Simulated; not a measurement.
# Zn on a two-dimensional sheet of GaN of the honeycomb type: a line through a two-coordinate scan

One line of a two-coordinate grid on Zn on a two-dimensional sheet of GaN of the honeycomb type (8 atoms of substrate and one adsorbate in a 2 × 2 cell): height of Zn9 above the plane of Ga1 is varied, at position of Zn9 along the long diagonal of the hexagonal surface cell, from above Ga1 = 3.70 Å.

Program: an electronic-structure code. Level of theory: DFT PBE+D3(BJ), scalar-relativistic, plane waves, PAW. These are calculated values, not measurements.

31 further runs of the same task are left out: 31 set aside as unsound or not needed. Runs told in other sessions of the task aren't counted.

## (1) The structure to begin with

The structure is trigonal, space group P3m1 (No. 156). Conventional cell: a = 6.413 Å, b = 6.413 Å, c = 17.000 Å, α = 90.00°, β = 90.00°, γ = 120.00°. Around Ga (site symmetry 3m) lie 3 N at 1.85 Å. Around N (site symmetry m) lie 3 Ga at 1.85 Å and 1 Zn at 2.18 Å. Around N (site symmetry 3m) lie 3 Ga at 1.85 Å. Around Zn (site symmetry 3m) lie 3 Ga at 2.18 Å and 3 N at 2.18 Å.

Coordinates:

```
Ga N Zn
1.0
     6.41315    0.00000    0.00000
    -3.20657    5.55395    0.00000
     0.00000    0.00000   17.00000
Ga N Zn
4 4 1
Direct
  0.16667 0.33333 0.23529
  0.16667 0.83333 0.23529
  0.66667 0.33333 0.23529
  0.66667 0.83333 0.23529
  0.33333 0.16667 0.23529
  0.33333 0.66667 0.23529
  0.83333 0.16667 0.23529
  0.83333 0.66667 0.23529
  0.50000 0.00000 0.30294
```

This is the geometry of the first run shown, built on a cell relaxed beforehand with the same method.

## (2) Plan of the line

Atoms count from 1 in the order of the input.

Zn is moved along a line over the surface and along the normal, above a rigid substrate.

- position of Zn9 along the long diagonal of the hexagonal surface cell, from above Ga1: 9 values from 0.00 to 4.94 Å, periodic
- height of Zn9 above the plane of Ga1: 8 values from 1.15 to 4.19 Å

Nothing else is relaxed. Points are written as (first, second).

## (3) Grid point (3.70 Å, 1.15 Å)

A dipole layer in the vacuum cancels the field that periodic copies would set up if the slab's two faces differ.

File input.yaml:

```yaml
crystal:
  lattice:
    - [6.4131457442, -1.0e-10, 0.0]
    - [-3.206572872, 5.5539471327, 0.0]
    - [0.0, 0.0, 17.0]
  atoms:
    - { symbol: Ga, position: [0.1666666667, 0.3333333333, 0.2352941176] }
    - { symbol: Ga, position: [0.1666666667, 0.8333333333, 0.2352941176] }
    - { symbol: Ga, position: [0.6666666667, 0.3333333333, 0.2352941176] }
    - { symbol: Ga, position: [0.6666666667, 0.8333333333, 0.2352941176] }
    - { symbol: "N", position: [0.3333333333, 0.1666666667, 0.2352941176] }
    - { symbol: "N", position: [0.3333333333, 0.6666666667, 0.2352941176] }
    - { symbol: "N", position: [0.8333333333, 0.1666666667, 0.2352941176] }
    - { symbol: "N", position: [0.8333333333, 0.6666666667, 0.2352941176] }
    - { symbol: Zn, position: [0.5, 0.0, 0.3029411765] }
basis:
  ecutwfc: 420
kpoints:
  mp_grid: { grid: [6, 6, 1] }
hamiltonian:
  xc: pbe
  pseudopotentials: { kind: paw, paw: { folder: soft_1 } }
  dispersion: d3bj
scf:
  occupations: { method: gaussian, width: 0.05 }
output:
  forces: true
  eigenvalues: true
efield:
  axis: 3
  dipole_correction: true
  ramp_width: 0.04
```

The run is started by

```console
$ dft run input.yaml --threads 1 --pin off --max-ram 3072MiB --backend cpu --events-out ev --progress --plain --runs-dir out
```

Output (excerpt; [...] marks lines left out):

```text
Warning: RAYON_NUM_THREADS=1 ignored (pool sized by the plan → 1); use --threads N
[...]
Pseudopotentials: kind: paw
Pseudopotential: Ga, paw, valence charge 13, recommended cutoff 420 eV (normal), <dir>
Pseudopotential: N, paw, valence charge 5, recommended cutoff 420 eV (normal), <dir>
Pseudopotential: Zn, paw, valence charge 12, recommended cutoff 420 eV (normal), <dir>
Functional definition: PBE
[...]
Crystal: 9 atoms, lattice volume = 605.511 Å³
Basis set: ecut = 420 eV, 11889 PW (Γ), exchange–correlation on 90×90×240 points (8 copies of the dense FFT grid, shifted against one another)
Bands: 51, of which v1, the nominal top of the filled ones, is band 42 counted from 1 (41 counted from 0)
Symmetry: 6 space group operations
Space group: P3m1 (ITA 156), of the structure as read, at distance tolerance 8.5e-5 Å
k-points: 7 of 36 (time reversal used)
[...]
SCF iter   1: F=—  HF=-19995.197488 eV  |F-HF|=—  |Δ(HF+E_count)|=         —  Δρ=7.41e-2  dr2=4.35e1  ethr=3.10e-3  p=-0.000 e·Å  D=-3.47e-6 V/Å  ΔV_dip=0.00 eV  dr2_dipole=2.87e-2  V_vac-E_F(+/−)=5.37/5.37 eV  ⟨swp⟩=8.6  Hψ=1638  notcnv=0
[...]
SCF iter  12: F=-19983.850837 eV  HF=-19983.850837 eV  |F-HF|=3.95e-9  |Δ(HF+E_count)|=   1.38e-8  Δρ=1.61e-6  dr2=1.33e-8  ethr=1.19e-10  p=-0.191 e·Å  D=-5.71e-2 V/Å  ΔV_dip=0.97 eV  dr2_dipole=3.17e-10  V_vac-E_F(+/−)=3.66/2.69 eV  ⟨swp⟩=17.7  Hψ=1955  notcnv=0
[...]
SCF converged after 12 iterations
Free energy (F): -19983.850837 eV
[...]
E sigma→0 (E₀):  -19983.850837 eV
Fermi energy:    -0.443974 eV
Dipole field:    D = -0.057123 V/Å  (p = -0.191147 e·Å, saw-weighted, corrected)
Work function:   Φ+ = 3.6568 eV   Φ− = 2.6857 eV
Levels:          The Fermi level and band energies are counted from a zero that moves with the ramp; work functions are not
[...]
--- Forces (eV/Å), atoms counted from 1 ---
  atom   1  Ga    -0.00000000    -0.00000000    -0.50767986
  atom   2  Ga    -3.16343968    -1.82641275    -1.26533736
  atom   3  Ga     0.00000000     3.65282550    -1.26533736
  atom   4  Ga     3.16343968    -1.82641275    -1.26533736
  atom   5  N     -0.73866187     0.42646663    -0.87971575
  atom   6  N     -0.00000000    -0.85293325    -0.87971575
  atom   7  N      0.73866187     0.42646663    -0.87971575
  atom   8  N     -0.00000000     0.00000000    -0.23884403
[...]
--- Band table (eV; the first three rows and the last of 7) ---
[...]
```

It took 46 s on 1 thread of Arm Neoverse N1, shared host; peak memory 0.69 GiB.

This gives gap on the mesh 0.84 eV; ionisation potential 4.08 eV (top face), 3.11 eV (bottom face); electron affinity 3.24 eV (top face), 2.27 eV (bottom face); dipole along +c -0.191 e·Å per cell.

## (4) Point (3.70 Å, 1.87 Å)

input.yaml: that of step 3 with these lines changed.

```diff
@@ -14,3 +14,3 @@
     - { symbol: "N", position: [0.8333333333, 0.6666666667, 0.2352941176] }
-    - { symbol: Zn, position: [0.5, 0.0, 0.3029411765] }
+    - { symbol: Zn, position: [0.5, 0.0, 0.3452941176] }
 basis:
```

The run is started by

```console
$ dft run input.yaml --threads 1 --pin off --max-ram 3072MiB --backend cpu --events-out ev --progress --plain --runs-dir out
```

Output:

```text
Warning: RAYON_NUM_THREADS=1 ignored (pool sized by the plan → 1); use --threads N
Engine: dft, aarch64-unknown-linux-gnu
[... 5 set-up lines as earlier in the session ...]
  parameter kappa = 0.804
  parameter beta = 0.06672455060314922
  exchange = pbe_x(kappa = kappa, mu = beta*pi^2/3)
  correlation = pbe_c(beta = beta)
Crystal: 9 atoms, lattice volume = 605.511 Å³
Basis set: ecut = 420 eV, 11889 PW (Γ), exchange–correlation on 90×90×240 points (8 copies of the dense FFT grid, shifted against one another)
Bands: 51, of which v1, the nominal top of the filled ones, is band 42 counted from 1 (41 counted from 0)
[... 2 set-up lines as earlier in the session ...]
k-points: 7 of 36 (time reversal used)
Non-local potential: Ga, projectors of the file, l = 0: 2, l = 1: 2, l = 2: 3, l = 3: 1
Non-local potential: N, projectors of the file, l = 0: 2, l = 1: 2, l = 2: 1
Non-local potential: Zn, projectors of the file, l = 0: 2, l = 1: 2, l = 2: 3, l = 3: 1
PAW form: soft (Blöchl's): semilocal exchange-correlation on the pseudo side does not see the compensation charge
PAW one-centre angular grid: Ga, 590 points (default); XC on 64 Gauss nodes
PAW one-centre angular grid: N, 110 points (default); XC on 64 Gauss nodes
PAW one-centre angular grid: Zn, 590 points (default); XC on 64 Gauss nodes
Initial density: superposition of atomic densities (neutral atoms: chi_scale 0, normalization atom)
Initial wavefunctions: pseudopotential atomic-orbital guess
Functional: x = pbe(κ = 0.804, μ = 0.2195149727645171), c = pbe(β = 0.06672455060314922)
SCF iter   1: F=—  HF=-19998.559179 eV  |F-HF|=—  |Δ(HF+E_count)|=         —  Δρ=7.41e-2  dr2=4.48e1  ethr=3.10e-3  p=0.000 e·Å  D=2.82e-6 V/Å  ΔV_dip=-0.00 eV  dr2_dipole=1.28e-1  V_vac-E_F(+/−)=5.76/5.76 eV  ⟨swp⟩=8.0  Hψ=1649  notcnv=0
efield: sawtooth ramp at fractional position 0.7703 (placed from the atoms, in the widest stretch of the axis that holds none; the zero of the levels goes with the place), width 0.0400; the density the first Hamiltonian is built on has a dipole p = 0.000 e·Å; the dipole correction subtracts the counter field D = 2.82e-6 V/Å, which shifts the + side's vacuum level by -0.00 eV against the − side's; the planar-averaged density in the ramp window peaks in size at 5.9e-6 e/Å³
preconditioner: auto → Resta (q_TF=auto, 1.963 Å⁻¹)  ε∞=2.0  [insulator: Δε(μ)=1.486 eV  Ē_g=14.187 eV  σ=0.050 eV  W_gap=1.00  n_scr=70 (ndim 8)  ℏωp=13.8 eV  f_vac=0.699  D(μ)=0.00/eV (n_scr^D=0)  ε∞_Penn≈2.0  vacuum switching on, ρ_ref=1.5e-2 e/Å³]
SCF iter   2: F=—  HF=-19989.184141 eV  |F-HF|=—  |Δ(HF+E_count)|=    9.38e0  Δρ=4.34e-2  dr2=1.02e1  ethr=3.10e-3  p=0.277 e·Å  D=8.27e-2 V/Å  ΔV_dip=-1.41 eV  dr2_dipole=6.24e-1  V_vac-E_F(+/−)=2.99/4.39 eV  ⟨swp⟩=5.1  Hψ=944  notcnv=0  defer=27
SCF iter   3: F=—  HF=-19987.028386 eV  |F-HF|=—  |Δ(HF+E_count)|=    2.16e0  Δρ=1.24e-2  dr2=6.86e-1  ethr=3.10e-3  p=-0.118 e·Å  D=-3.53e-2 V/Å  ΔV_dip=0.60 eV  dr2_dipole=3.87e-3  V_vac-E_F(+/−)=4.41/3.81 eV  ⟨swp⟩=4.4  Hψ=827  notcnv=0  defer=15
SCF iter   4: F=—  HF=-19986.974090 eV  |F-HF|=—  |Δ(HF+E_count)|=   5.43e-2  Δρ=5.05e-3  dr2=1.79e-1  ethr=8.16e-4  p=-0.058 e·Å  D=-1.73e-2 V/Å  ΔV_dip=0.29 eV  dr2_dipole=2.16e-2  V_vac-E_F(+/−)=4.01/3.72 eV  ⟨swp⟩=4.1  Hψ=596  notcnv=0  defer=22
SCF iter   5: F=—  HF=-19986.955764 eV  |F-HF|=—  |Δ(HF+E_count)|=   1.83e-2  Δρ=1.97e-3  dr2=2.79e-2  ethr=2.13e-4  p=-0.151 e·Å  D=-4.51e-2 V/Å  ΔV_dip=0.77 eV  dr2_dipole=7.95e-4  V_vac-E_F(+/−)=4.08/3.31 eV  ⟨swp⟩=3.3  Hψ=609  notcnv=0  defer=15
SCF iter   6: F=—  HF=-19986.949865 eV  |F-HF|=—  |Δ(HF+E_count)|=   5.90e-3  Δρ=6.80e-4  dr2=1.92e-3  ethr=3.32e-5  p=-0.165 e·Å  D=-4.94e-2 V/Å  ΔV_dip=0.84 eV  dr2_dipole=5.25e-5  V_vac-E_F(+/−)=4.11/3.27 eV  ⟨swp⟩=2.0  Hψ=550  notcnv=0  defer=15
SCF iter   7: F=—  HF=-19986.950141 eV  |F-HF|=—  |Δ(HF+E_count)|=   2.77e-4  Δρ=3.01e-4  dr2=6.33e-4  ethr=2.29e-6  p=-0.170 e·Å  D=-5.07e-2 V/Å  ΔV_dip=0.86 eV  dr2_dipole=5.63e-7  V_vac-E_F(+/−)=4.15/3.29 eV  ⟨swp⟩=2.0  Hψ=605  notcnv=0  defer=15
SCF iter   8: F=—  HF=-19986.950111 eV  |F-HF|=—  |Δ(HF+E_count)|=   3.03e-5  Δρ=1.26e-4  dr2=1.32e-4  ethr=7.53e-7  p=-0.171 e·Å  D=-5.11e-2 V/Å  ΔV_dip=0.87 eV  dr2_dipole=1.34e-6  V_vac-E_F(+/−)=4.15/3.28 eV  ⟨swp⟩=2.7  Hψ=604  notcnv=0  defer=15
SCF iter   9: F=—  HF=-19986.950106 eV  |F-HF|=—  |Δ(HF+E_count)|=   4.56e-6  Δρ=5.09e-5  dr2=2.10e-5  ethr=1.57e-7  p=-0.171 e·Å  D=-5.12e-2 V/Å  ΔV_dip=0.87 eV  dr2_dipole=4.95e-7  V_vac-E_F(+/−)=4.14/3.27 eV  ⟨swp⟩=2.0  Hψ=451  notcnv=0  defer=15
SCF iter  10: F=—  HF=-19986.950062 eV  |F-HF|=—  |Δ(HF+E_count)|=   4.46e-5  Δρ=2.50e-5  dr2=1.99e-6  ethr=2.50e-8  p=-0.171 e·Å  D=-5.11e-2 V/Å  ΔV_dip=0.87 eV  dr2_dipole=4.71e-8  V_vac-E_F(+/−)=4.14/3.27 eV  ⟨swp⟩=2.0  Hψ=503  notcnv=0  defer=15
SCF iter  11: F=—  HF=-19986.950061 eV  |F-HF|=—  |Δ(HF+E_count)|=   6.02e-7  Δρ=7.54e-6  dr2=4.97e-7  ethr=2.37e-9  p=-0.171 e·Å  D=-5.12e-2 V/Å  ΔV_dip=0.87 eV  dr2_dipole=8.60e-9  V_vac-E_F(+/−)=4.14/3.27 eV  ⟨swp⟩=2.0  Hψ=636  notcnv=0  defer=15
SCF iter  12: F=-19986.950061 eV  HF=-19986.950061 eV  |F-HF|=1.98e-8  |Δ(HF+E_count)|=   1.25e-7  Δρ=2.18e-6  dr2=2.93e-8  ethr=1.19e-10  p=-0.171 e·Å  D=-5.12e-2 V/Å  ΔV_dip=0.87 eV  dr2_dipole=7.70e-10  V_vac-E_F(+/−)=4.14/3.27 eV  ⟨swp⟩=15.7  Hψ=2178  notcnv=0
SCF 1 converged in 12 iterations: F = -19986.950061 eV  dr2 = 2.93e-8
SCF converged after 12 iterations
Free energy (F): -19986.950061 eV
Harris-Foulkes:  -19986.950061 eV  (|F-HF|=1.98e-8)
Internal energy: -19986.950061 eV  (E = F + TS)
E sigma→0 (E₀):  -19986.950061 eV
Fermi energy:    -1.030765 eV
Dipole field:    D = -0.051181 V/Å  (p = -0.171267 e·Å, saw-weighted, corrected)
Work function:   Φ+ = 4.1405 eV   Φ− = 3.2704 eV
Levels:          The Fermi level and band energies are counted from a zero that moves with the ramp; work functions are not
--- Per-component energies (eV) ---
  E_band       = -1015.829075
  E_kinetic    = 1103.208215
  E_local      = -45223.123258  (includes V_loc(G=0)·N_el)
  E_nonlocal   = 594.797225
  E_hartree    = 22612.514211
  E_xc         = -563.503161
  E_vxc        = -568.126654  (∫ρ·V_xc dr)
  E_paw        = -10384.982338  (= ΣΔE_a)
  E_vpaw       = -2144.765444  (= ΣTr[D̂ρ^β])
  E_aug_tail   = 0.002400  (compensation charges beyond the density's cutoff)
  E_efield     = 0.004383  (sawtooth field / dipole correction)
  E_vefield    = -2.862513  (∫n·V_field dr)
  E_ewald      = 11875.075281
  E_disp       = -0.943019  (pairwise vdW)
  E_smearing   = -0.000000  (= −TS)
  E_closure    = -0.000000  (closes the sum)
  Σ components = -19986.950061   (vs F -19986.950061, Δ=0.00e0)
--- Forces (eV/Å), atoms counted from 1 ---
  atom   1  Ga    -0.00000000    -0.00000000    -0.20483386
  atom   2  Ga    -0.60861394    -0.35138342    -0.19853086
  atom   3  Ga     0.00000000     0.70276684    -0.19853086
  atom   4  Ga     0.60861394    -0.35138342    -0.19853086
  atom   5  N     -0.27234555     0.15723878    -0.39175707
  atom   6  N     -0.00000000    -0.31447755    -0.39175707
  atom   7  N      0.27234555     0.15723878    -0.39175707
  atom   8  N     -0.00000000     0.00000000    -0.09946097
  atom   9  Zn     0.00000000     0.00000000     2.07504465
  max |Σ_I F_I| component: 1.14e-4 eV/Å
--- Band table (eV; the first three rows and the last of 7) ---
  k-point 0: bands = ["-18.5874", "-17.9571", "-17.9571", "-17.8623", "-16.6427", "-16.6427", "-16.5344", "-16.5344", "-16.5266", "-16.5175", "-16.4950", "-16.4950", "-16.3997", "-16.3997", "-16.3942", "-16.3720", "-16.3720", "-16.3320", "-16.3249", "-16.3249", "-15.7265", "-14.5762", "-14.5762", "-14.5430", "-9.7314", "-9.4549", "-9.4549", "-7.8331", "-7.8331", "-7.7713", "-7.7688", "-7.7688", "-6.3558", "-5.3647", "-5.3331", "-5.3331", "-3.8100", "-3.8100", "-3.5677", "-3.5469", "-3.5469", "-2.6619", "-0.2727", "0.7797", "0.7797", "0.9506", "1.7904", "1.8819", "1.8819", "1.9233", "2.9303"]
  k-point 1: bands = ["-18.5333", "-17.9769", "-17.9508", "-17.8635", "-16.6448", "-16.6230", "-16.5502", "-16.5486", "-16.5408", "-16.5128", "-16.4909", "-16.4891", "-16.4053", "-16.4019", "-16.3953", "-16.3796", "-16.3732", "-16.3499", "-16.3343", "-16.3313", "-15.6918", "-14.7311", "-14.5731", "-14.5435", "-9.5421", "-9.3120", "-9.1491", "-7.8442", "-7.8364", "-7.7721", "-7.7645", "-7.7383", "-6.2800", "-5.6500", "-5.6283", "-5.2408", "-4.2518", "-4.0271", "-3.8306", "-3.6861", "-3.5987", "-2.3542", "0.0071", "0.8689", "0.8787", "1.1717", "1.8454", "1.9607", "2.1327", "2.2120", "3.0473"]
  k-point 2: bands = ["-18.3904", "-18.0561", "-17.9379", "-17.8590", "-16.6437", "-16.5875", "-16.5810", "-16.5752", "-16.5665", "-16.4997", "-16.4812", "-16.4720", "-16.4207", "-16.4166", "-16.4040", "-16.3973", "-16.3936", "-16.3753", "-16.3437", "-16.3414", "-15.5827", "-15.0634", "-14.5671", "-14.5350", "-9.1685", "-8.9611", "-8.3681", "-7.8575", "-7.8504", "-7.7570", "-7.7498", "-7.6033", "-6.4511", "-6.2685", "-5.8654", "-5.4006", "-4.9529", "-4.5908", "-4.0683", "-3.8490", "-3.6715", "-2.0087", "0.3812", "1.0467", "1.0721", "1.6503", "1.8015", "2.2904", "2.5768", "2.7929", "3.2707"]
  k-point 6: bands = ["-18.1600", "-18.1378", "-18.0613", "-17.8216", "-16.6355", "-16.6309", "-16.6304", "-16.5836", "-16.4868", "-16.4666", "-16.4530", "-16.4483", "-16.4435", "-16.4408", "-16.4396", "-16.4233", "-16.4019", "-16.3893", "-16.3842", "-16.3355", "-15.3136", "-15.2043", "-15.1592", "-14.1907", "-9.0517", "-8.1446", "-8.0908", "-7.8809", "-7.8157", "-7.7076", "-7.5432", "-7.2220", "-7.0619", "-7.0263", "-5.5716", "-5.2422", "-5.1419", "-5.1118", "-4.7693", "-4.6471", "-3.3169", "-1.7900", "0.6726", "1.0076", "1.7062", "1.8206", "1.9443", "2.1841", "2.4461", "3.7545", "3.8091"]
```

It took 47 s on 1 thread of Arm Neoverse N1, shared host; peak memory 0.69 GiB.

This gives gap on the mesh 1.52 eV; ionisation potential 4.90 eV (top face), 4.03 eV (bottom face); electron affinity 3.38 eV (top face), 2.51 eV (bottom face); dipole along +c -0.171 e·Å per cell.

[end of part 1 of 2]
